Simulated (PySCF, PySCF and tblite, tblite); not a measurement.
# 1,1-difluorocyclohexane ax (C6H10F2): conformers and averaged spectra

Which conformers does 1,1-difluorocyclohexane ax (C6H10F2) (`FC1(F)CCCCC1`) populate, and what do their averaged NMR parameters look like?

Programs: PySCF 2.14.0 with density-fitted response routines of our own, and tblite 0.8.0. All values are computed, except where a source is named. Atoms count from 0 throughout.

## 1. The starting structure

18 atoms, charge 0, multiplicity 1; geometry from: MMFF94s geometry.

Bonds of the start (Å): C1–C3 1.52, C1–C7 1.50, C1–F2 1.37, C3–C4 1.52, C3–H8 1.11, C3–H9 1.08, C4–C5 1.53, C4–H10 1.09, C4–H11 1.09, C5–C6 1.52, C5–H12 1.10, C5–H13 1.10, C6–C7 1.53, C6–H14 1.10, C6–H15 1.09, C7–H16 1.10, C7–H17 1.10, F0–C1 1.37.

## 2. GFN2-xTB relaxation, conformer 1

What the job is given:

```
{"job": {"xc": "GFN2-xTB", "basis": "xTB", "kind": "relax"}, "charge": 0, "multiplicity": 1}
F      1.519500    -2.224100    -0.351800
C      0.760700    -1.210600     0.160700
F      0.701200    -1.447600     1.510900
C      1.465000     0.119300    -0.080100
C      0.614200     1.285100     0.410500
C     -0.789200     1.249600    -0.210000
C     -1.479400    -0.081000     0.049300
C     -0.626800    -1.256600    -0.417800
H      2.431900     0.118400     0.455800
H      1.685800     0.218400    -1.135200
H      0.532800     1.260100     1.495200
H      1.104800     2.226200     0.141900
H     -1.392500     2.068200     0.215400
H     -0.710000     1.418500    -1.291700
H     -1.682300    -0.178400     1.129000
H     -2.454000    -0.098500    -0.442000
H     -1.120700    -2.196800    -0.134800
H     -0.569900    -1.263700    -1.516900
```

On the command line:

```bash
$ OMP_NUM_THREADS=1 python ens_run.py task.json out
```

This one command runs the whole study; its stages follow in the order run.

The log of the run:

```text
step      E/eV     max force
  0    -746.83785    1.071
  1    -746.86305    0.210
  2    -746.86686    0.140
  3    -746.87061    0.116
  4    -746.87196    0.104
  5    -746.87353    0.065
  6    -746.87442    0.081
  7    -746.87543    0.090
  8    -746.87635    0.073
  9    -746.87717    0.067
 10    -746.87782    0.067
 11    -746.87859    0.086
 12    -746.87965    0.091
 13    -746.88084    0.099
 14    -746.88169    0.064
 15    -746.88213    0.052
 16    -746.88239    0.040
 17    -746.88239    0.040
 18    -746.88251    0.037
 19    -746.88271    0.024
 20    -746.88278    0.022
 21    -746.88292    0.025
 22    -746.88297    0.019
 23    -746.88302    0.018
 24    -746.88308    0.020
 25    -746.88313    0.018
 26    -746.88317    0.015
 27    -746.88320    0.014
 28    -746.88324    0.012
 29    -746.88326    0.011
 30    -746.88328    0.012
 31    -746.88329    0.011
 32    -746.88331    0.009
 33    -746.88333    0.010
 34    -746.88334    0.008
 35    -746.88335    0.007
 36    -746.88336    0.009
 37    -746.88337    0.010
 38    -746.88339    0.013
 39    -746.88340    0.011
 40    -746.88341    0.006
 41    -746.88342    0.007
 42    -746.88343    0.007
 43    -746.88343    0.005
 44    -746.88343    0.003
```

Hardware: 1 thread of Arm Neoverse V2, shared host.

Gain 0.046 eV; displacement 0.05 Å root mean square.

## 3. DFT optimisation, start 1: PBE0-D3(BJ)/def2-SVP

What the job is given:

```
{"job": {"kind": "geom", "xc": "PBE0", "basis": "def2-SVP", "d3": "d3bj", "grid": 1, "maxiter": 40}, "charge": 0, "multiplicity": 1}
F      1.510776    -2.220212    -0.346651
C      0.755427    -1.196197     0.165224
F      0.702905    -1.456429     1.507712
C      1.460942     0.130219    -0.077928
C      0.597210     1.286254     0.420428
C     -0.779693     1.250469    -0.236539
C     -1.475986    -0.070968     0.076033
C     -0.645330    -1.248766    -0.427596
H      2.423325     0.113104     0.436703
H      1.642884     0.217918    -1.150377
H      0.483944     1.205131     1.503355
H      1.097492     2.230686     0.202354
H     -1.384393     2.081242     0.130167
H     -0.673386     1.362316    -1.318108
H     -1.608170    -0.164146     1.155829
H     -2.462180    -0.099731    -0.389122
H     -1.106677    -2.197903    -0.149072
H     -0.547848    -1.216672    -1.514070
```

The log of the run:

```text
step      E/eV     max force
  0    -11798.73446   0.7749
  1    -11798.77969   0.2436
  2    -11798.78165   0.0367
  3    -11798.78172   0.0134
```

Run time: 38 s. Hardware: 1 thread of Arm Neoverse V2, shared host; peak memory 0.67 GiB.

Relaxing gained 0.047 eV and moved the atoms by 0.04 Å on average (rms).

## 4. Shieldings, conformer 1: PBE0/pcSseg-1 in chloroform

What the job is given:

```
{"job": {"xc": "PBE0", "basis": "pcSseg-1", "solvent": "chloroform", "kind": "nmr", "pop": true}, "charge": 0, "multiplicity": 1}
F      1.506496    -2.219865    -0.327627
C      0.756085    -1.197573     0.164235
F      0.665956    -1.404738     1.514410
C      1.460961     0.119216    -0.077439
C      0.609906     1.289022     0.406383
C     -0.786754     1.253566    -0.208248
C     -1.479842    -0.079486     0.060374
C     -0.635507    -1.252704    -0.426389
H      2.436221     0.081459     0.431287
H      1.654564     0.198372    -1.159265
H      0.527708     1.235890     1.504945
H      1.114063     2.239771     0.174222
H     -1.395362     2.083843     0.183502
H     -0.709758     1.411647    -1.299557
H     -1.649760    -0.191777     1.144326
H     -2.470680    -0.107550    -0.418531
H     -1.081036    -2.221826    -0.155145
H     -0.532020    -1.230951    -1.523143
```

The log of the run:

```text
coarse grid: 14888 points
cycle   1  E = -433.7042227357  dE =  9.701e-01  |g| = 7.135e-01  |ddm| = 3.608e+00
cycle   2  E = -433.6489219303  dE =  5.530e-02  |g| = 9.556e-01  |ddm| = 9.604e-01
cycle   3  E = -433.7964378251  dE = -1.475e-01  |g| = 6.361e-02  |ddm| = 5.505e-01
cycle   4  E = -433.7970242804  dE = -5.865e-04  |g| = 3.594e-02  |ddm| = 6.778e-02
cycle   5  E = -433.7973013807  dE = -2.771e-04  |g| = 4.381e-03  |ddm| = 2.975e-02
cycle   6  E = -433.7973052109  dE = -3.830e-06  |g| = 1.206e-03  |ddm| = 4.608e-03
final grid: 144176 points
cycle   7  E = -433.8603172231  dE = -5.833e-05  |g| = 9.981e-03  |ddm| = 3.464e-02
cycle   8  E = -433.8602998043  dE =  1.742e-05  |g| = 1.387e-02  |ddm| = 1.813e-02
cycle   9  E = -433.8603404373  dE = -4.063e-05  |g| = 9.029e-04  |ddm| = 1.007e-02
cycle  10  E = -433.8603405646  dE = -1.273e-07  |g| = 3.270e-04  |ddm| = 7.950e-04
cycle  11  E = -433.8603405819  dE = -1.736e-08  |g| = 4.920e-05  |ddm| = 2.228e-04
cycle  12  E = -433.8603405824  dE = -4.950e-10  |g| = 1.115e-05  |ddm| = 5.585e-05
converged SCF energy = -433.8603405824

GIAO shielding tensors (ppm)
atom      isotropic    diamagn.    paramagn.     s11        s22        s33       span
  0 F      291.082     473.110    -182.028    193.104    338.736    341.406    148.302
  1 C       59.495     244.275    -184.780     41.456     54.329     82.701     41.245
  2 F      306.097     476.904    -170.807    236.507    311.423    370.360    133.853
  3 C      148.378     249.547    -101.169    139.088    145.586    160.459     21.371
  4 C      159.530     246.994     -87.464    152.980    156.108    169.501     16.520
  5 C      158.141     246.870     -88.729    154.991    157.898    161.534      6.544
  6 C      159.528     247.002     -87.474    153.014    156.104    169.467     16.453
  7 C      148.348     249.567    -101.218    139.084    145.571    160.389     21.305
  8 H       29.263      29.005       0.258     25.204     27.754     34.831      9.626
  9 H       29.768      30.328      -0.560     26.325     28.094     34.886      8.560
 10 H       29.760      30.258      -0.497     25.949     28.131     35.202      9.253
 11 H       29.592      28.988       0.604     24.329     27.380     37.066     12.736
 12 H       29.679      29.099       0.580     24.938     27.267     36.832     11.895
 13 H       30.151      30.151      -0.000     26.218     28.013     36.221     10.003
 14 H       29.761      30.261      -0.500     25.953     28.137     35.194      9.241
 15 H       29.593      28.990       0.603     24.329     27.380     37.069     12.740
 16 H       29.265      29.016       0.249     25.208     27.759     34.828      9.621
 17 H       29.772      30.336      -0.564     26.335     28.095     34.885      8.550
```

Run time: 21 s. Hardware: 1 thread of Arm Neoverse V2, shared host; peak memory 1.1 GiB.

This run: HOMO -8.55 eV, LUMO 1.45 eV; dipole 2.84 D.

## 5. Single-point energy, conformer 1: CAM-B3LYP/def2-TZVP in chloroform

Changed since step 4:

```diff
@@ -1,2 +1,2 @@
-{"job": {"xc": "PBE0", "basis": "pcSseg-1", "solvent": "chloroform", "kind": "nmr", "pop": true}, "charge": 0, "multiplicity": 1}
+{"job": {"xc": "CAM-B3LYP", "basis": "def2-TZVP", "solvent": "chloroform", "kind": "sp"}, "charge": 0, "multiplicity": 1}
 F      1.506496    -2.219865    -0.327627
```

The log of the run:

```text
coarse grid: 14888 points
cycle   1  E = -434.2670235061  dE =  1.203e+00  |g| = 7.782e-01  |ddm| = 3.160e+00
cycle   2  E = -434.2394245371  dE =  2.760e-02  |g| = 9.604e-01  |ddm| = 1.049e+00
cycle   3  E = -434.3706796579  dE = -1.313e-01  |g| = 6.175e-02  |ddm| = 5.685e-01
cycle   4  E = -434.3711968381  dE = -5.172e-04  |g| = 3.620e-02  |ddm| = 7.201e-02
cycle   5  E = -434.3714737093  dE = -2.769e-04  |g| = 4.373e-03  |ddm| = 2.818e-02
cycle   6  E = -434.3714780707  dE = -4.361e-06  |g| = 9.347e-04  |ddm| = 5.029e-03
final grid: 144176 points
cycle   7  E = -434.3703465806  dE = -8.179e-05  |g| = 6.037e-03  |ddm| = 6.485e-02
cycle   8  E = -434.3703453350  dE =  1.246e-06  |g| = 6.849e-03  |ddm| = 9.868e-03
cycle   9  E = -434.3703537368  dE = -8.402e-06  |g| = 5.904e-04  |ddm| = 4.579e-03
cycle  10  E = -434.3703537739  dE = -3.712e-08  |g| = 3.081e-04  |ddm| = 8.126e-04
cycle  11  E = -434.3703537917  dE = -1.779e-08  |g| = 4.170e-05  |ddm| = 3.195e-04
cycle  12  E = -434.3703537921  dE = -4.054e-10  |g| = 5.867e-06  |ddm| = 7.757e-05
converged SCF energy = -434.3703537921
```

Run time: 26 s. Hardware: 1 thread of Arm Neoverse V2, shared host; peak memory 1.5 GiB.

In short: HOMO -9.93 eV, LUMO 1.98 eV; dipole 3.01 D.

## 6. Couplings, conformer 1: B3LYP/pcJ-1+pcSseg-1

Changed since step 5:

```diff
@@ -1,2 +1,2 @@
-{"job": {"xc": "CAM-B3LYP", "basis": "def2-TZVP", "solvent": "chloroform", "kind": "sp"}, "charge": 0, "multiplicity": 1}
+{"job": {"xc": "B3LYP", "basis": {"default": "pcSseg-1", "H": "pcJ-1", "F": "pcJ-1"}, "nuclei": ["H", "F", "P", "Si", "B"], "kind": "j"}, "charge": 0, "multiplicity": 1}
 F      1.506496    -2.219865    -0.327627
```

The log of the run:

```text
coarse grid: 14888 points
cycle   1  E = -434.1762602107  dE =  8.901e-01  |g| = 7.858e-01  |ddm| = 3.236e+00
cycle   2  E = -434.0805474221  dE =  9.571e-02  |g| = 1.134e+00  |ddm| = 1.190e+00
cycle   3  E = -434.2882960880  dE = -2.077e-01  |g| = 8.066e-02  |ddm| = 6.963e-01
cycle   4  E = -434.2891833585  dE = -8.873e-04  |g| = 4.752e-02  |ddm| = 8.575e-02
cycle   5  E = -434.2896469487  dE = -4.636e-04  |g| = 6.678e-03  |ddm| = 4.054e-02
cycle   6  E = -434.2896557849  dE = -8.836e-06  |g| = 1.807e-03  |ddm| = 7.737e-03
final grid: 144176 points
cycle   7  E = -434.3607811285  dE = -1.205e-04  |g| = 9.644e-03  |ddm| = 3.609e-02
cycle   8  E = -434.3607590872  dE =  2.204e-05  |g| = 1.462e-02  |ddm| = 1.726e-02
cycle   9  E = -434.3607994842  dE = -4.040e-05  |g| = 7.825e-04  |ddm| = 1.055e-02
cycle  10  E = -434.3607995648  dE = -8.054e-08  |g| = 4.173e-04  |ddm| = 7.882e-04
cycle  11  E = -434.3607995993  dE = -3.454e-08  |g| = 5.547e-05  |ddm| = 3.031e-04
cycle  12  E = -434.3607995999  dE = -5.706e-10  |g| = 1.059e-05  |ddm| = 6.007e-05
converged SCF energy = -434.3607995999

Indirect spin-spin couplings (Hz)
  i      j    bonds     total        FC       PSO       DSO        SD
  0 F    2 F    2    216.346    46.768    95.242    -0.249    74.586
  0 F    8 H    3      7.094     7.691    -0.310     0.170    -0.457
  0 F    9 H    3      2.828     2.374     0.634     0.333    -0.513
  0 F   10 H    4     -1.844    -1.139     0.617    -1.244    -0.078
  0 F   11 H    4      3.264     3.113     1.266    -1.282     0.168
  0 F   12 H    5      4.575     4.910     1.036    -1.381     0.010
  0 F   13 H    5      0.815     0.942     0.653    -0.722    -0.058
  0 F   14 H    4     -1.857    -1.149     0.615    -1.245    -0.079
  0 F   15 H    4      3.257     3.106     1.267    -1.283     0.167
  0 F   16 H    3      7.194     7.794    -0.315     0.175    -0.460
  0 F   17 H    3      2.824     2.373     0.631     0.331    -0.512
  2 F    8 H    3     10.590    10.754    -0.025     0.368    -0.507
  2 F    9 H    3     31.733    33.228     0.544    -1.925    -0.115
  2 F   10 H    4      1.572     1.479    -1.138     1.388    -0.157
  2 F   12 H    5      0.253     0.124     1.028    -0.820    -0.079
  2 F   13 H    5      2.216     1.978     1.535    -1.180    -0.116
  2 F   14 H    4      1.575     1.484    -1.148     1.395    -0.156
  2 F   16 H    3     10.650    10.817    -0.028     0.370    -0.510
  2 F   17 H    3     31.791    33.289     0.544    -1.926    -0.116
  8 H    9 H    2    -14.800   -14.858     1.568    -1.509         -
  8 H   10 H    3      4.603     4.602    -0.193     0.194         -
  8 H   11 H    3      3.021     3.096     0.156    -0.231         -
  8 H   12 H    4      1.206     1.412     1.409    -1.616         -
  8 H   13 H    4     -0.631    -0.423     1.191    -1.399         -
  8 H   15 H    5      0.217     0.477     1.483    -1.743         -
  8 H   16 H    4      3.012     3.300     1.660    -1.948         -
  9 H   10 H    3     15.210    15.567     2.102    -2.459         -
  9 H   11 H    3      5.124     5.158     0.006    -0.040         -
  9 H   12 H    4     -0.532    -0.320     1.180    -1.392         -
  9 H   14 H    5     -0.287    -0.032     1.198    -1.452         -
  9 H   17 H    4      1.057     0.848    -1.411     1.620         -
 10 H   11 H    2    -15.190   -15.190     1.748    -1.748         -
 10 H   12 H    3      4.179     4.218     0.009    -0.047         -
 10 H   13 H    3     14.631    15.004     2.149    -2.523         -
 10 H   15 H    4     -0.589    -0.367     1.184    -1.405         -
 10 H   17 H    5     -0.286    -0.032     1.198    -1.452         -
 11 H   12 H    3      3.178     3.272     0.212    -0.305         -
 11 H   13 H    3      4.179     4.233     0.060    -0.113         -
 11 H   14 H    4     -0.587    -0.365     1.184    -1.406         -
 11 H   15 H    4      1.714     1.925     1.442    -1.653         -
 11 H   16 H    5      0.215     0.475     1.483    -1.743         -
 12 H   13 H    2    -15.042   -15.035     1.822    -1.830         -
 12 H   14 H    3      4.165     4.204     0.010    -0.049         -
 12 H   15 H    3      3.189     3.283     0.211    -0.304         -
 12 H   16 H    4      1.215     1.422     1.410    -1.617         -
 12 H   17 H    4     -0.529    -0.317     1.180    -1.391         -
 13 H   14 H    3     14.625    14.999     2.149    -2.523         -
 13 H   15 H    3      4.168     4.221     0.061    -0.114         -
 13 H   16 H    4     -0.628    -0.420     1.190    -1.398         -
 14 H   15 H    2    -15.163   -15.163     1.749    -1.749         -
 14 H   16 H    3      4.573     4.573    -0.190     0.190         -
 14 H   17 H    3     15.210    15.567     2.102    -2.459         -
 15 H   16 H    3      3.044     3.118     0.155    -0.229         -
 15 H   17 H    3      5.095     5.130     0.008    -0.043         -
 16 H   17 H    2    -14.788   -14.847     1.567    -1.509         -
```

It took 49 s on 1 thread of Arm Neoverse V2, shared host; peak memory 1.2 GiB.

This run: HOMO -8.45 eV, LUMO 0.88 eV; dipole 2.42 D.

[end of part 1 of 2]
